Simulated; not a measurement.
# GaN₂H₉ (built from SMILES N.N.[GaH3]): search for a transition state

Aim: find the saddle point of a ligand exchange through a proton shuttle that is to form Ga1–N6, H5–N8, H2–H7 and break Ga1–H2, H5–N6, H7–N8, prove it by its vibrations, and relax downhill on both sides to see what it joins.

Computed with an electronic-structure code, Gaussian basis. Level: PBE0-D4, def2-SVP first, then def2-TZVP.

190 further runs of the same task are left out: 190 set aside as unsound or not needed.

## (1) Where the work starts

The guess: 12 atoms, charge 0, spin multiplicity 1.

Atoms are counted from 1 here; the program's logs count them from 0.

Bond lengths: Ga1–H2 1.793 Å, Ga1–H3 1.559 Å, Ga1–H4 1.544 Å, Ga1–N6 1.875 Å, H5–N8 1.026 Å, N6–H9 1.019 Å, N6–H10 1.018 Å, N8–H11 1.012 Å, N8–H12 1.013 Å. Angles: H2–Ga1–H3 100.0°, H2–Ga1–H4 106.1°, H2–Ga1–N6 98.9°, H3–Ga1–H4 116.3°, H3–Ga1–N6 108.0°, H4–Ga1–N6 123.3°, Ga1–N6–H9 117.5°, Ga1–N6–H10 115.1°, H9–N6–H10 104.7°, H5–N8–H11 111.7°, H5–N8–H12 110.4°, H11–N8–H12 111.4°.

Geometry (Å):

```xyz
12
charge 0, multiplicity 1
Ga   -0.9802    0.4599   -0.9548
H     0.5449    1.3732   -0.7185
H    -0.4346   -0.7817   -1.7246
H    -1.9211    1.3952   -1.7454
H     0.7039   -0.8327    0.8240
N    -1.2902   -0.0512    0.8223
H     1.1082    0.5676   -0.2267
N     1.5919   -0.5244    0.4120
H    -1.5218    0.6827    1.4896
H    -2.0167   -0.7536    0.9486
H     2.2841   -0.3219    1.1221
H     1.9317   -1.2131   -0.2486
```

Distances that are to change: Ga1–N6 1.87 Å, H5–N8 1.03 Å, H2–H7 1.10 Å, Ga1–H2 1.79 Å, H5–N6 2.14 Å, H7–N8 1.35 Å.

## (2) Relaxing the guess with the reacting distances held

Input file hold/in.yaml:

```yaml
crystal:
  periodic: [false, false, false]
  atoms:
    - {symbol: Ga, position_ang: [-0.980200, 0.459900, -0.954800]}
    - {symbol: H, position_ang: [0.544900, 1.373200, -0.718500]}
    - {symbol: H, position_ang: [-0.434600, -0.781700, -1.724600]}
    - {symbol: H, position_ang: [-1.921100, 1.395200, -1.745400]}
    - {symbol: H, position_ang: [0.703900, -0.832700, 0.824000]}
    - {symbol: N, position_ang: [-1.290200, -0.051200, 0.822300]}
    - {symbol: H, position_ang: [1.108200, 0.567600, -0.226700]}
    - {symbol: N, position_ang: [1.591900, -0.524400, 0.412000]}
    - {symbol: H, position_ang: [-1.521800, 0.682700, 1.489600]}
    - {symbol: H, position_ang: [-2.016700, -0.753600, 0.948600]}
    - {symbol: H, position_ang: [2.284100, -0.321900, 1.122100]}
    - {symbol: H, position_ang: [1.931700, -1.213100, -0.248600]}
basis:
  gaussian: {orbitals: def2-SVP}
hamiltonian: {xc: pbe0, dispersion: d4}
relax: {f_tol: 0.04, max_steps: 150, escape_saddle: false, constraints: [{distance: [0, 5]}, {distance: [4, 7]}, {distance: [1, 6]}, {distance: [0, 1]}, {distance: [4, 5]}, {distance: [6, 7]}]}
```

On the command line:

```console
> dft run in.yaml --threads 4 --pin off --events-out ev --progress --plain --max-ram 9574MiB
```

Further steps of the session: Force constants to start from; Saddle search in the small basis; Saddle search in triple zeta; Vibrations at the point found; Relaxing after a step of 0.30 Å one way along the mode; Relaxing after a step of 0.30 Å the other way along the mode.

What does the calculation give? Wanted: imaginary mode; barrier from the start side; barrier from the end side; energy of the step; pairs that change; zero-point energy at the saddle.

The runs gave:

| quantity | value |
| --- | --- |
| imaginary mode | 739i cm⁻¹ |
| barrier from the start side | 28.3 kcal/mol |
| barrier from the end side | 20.4 kcal/mol |
| energy of the step | +7.9 kcal/mol |
| pairs that change | Ga1–N8 formed, H2–H7 formed, H5–N8 formed, Ga1–H2 broken, H5–N6 broken, H7–N8 broken |
| zero-point energy at the saddle | 2.488 eV |

In words: One imaginary mode, 739i cm⁻¹, makes this a first-order saddle. Going downhill both ways gives the intended start and end. At PBE0-D4/def2-TZVP the electronic barrier is 28.3 kcal/mol, about 48 kT at 298 K, and the step runs 7.9 kcal/mol uphill. A step off the saddle overshot and began above it in energy, so the link to its end is likely but not proven. The ends are the nearest minima, not always the lowest complexes.

Timing: 198 of the runs behind this (inputs of 2 to 12 atoms) took 0.1 s to 1.9 min of wall time each (median 0.82 s), on 4 threads of Arm Neoverse V1. Of these: PBE0-D4/def2-TZVP relaxation (6 runs, 2 to 6 atoms), 0.15 to 6.5 s each; PBE0-D4/def2-SVP (5 runs, 12 atoms), 0.9 to 72 s each; PBE0-D4/def2-TZVP vibrational analysis (9 runs, 2 to 12 atoms), 0.2 s to 1.9 min each; PBE0-D4/def2-TZVP (2 runs, 12 atoms), 82 to 97 s each. This isn't a like-for-like benchmark. The hosts were shared, and the program was a development build.
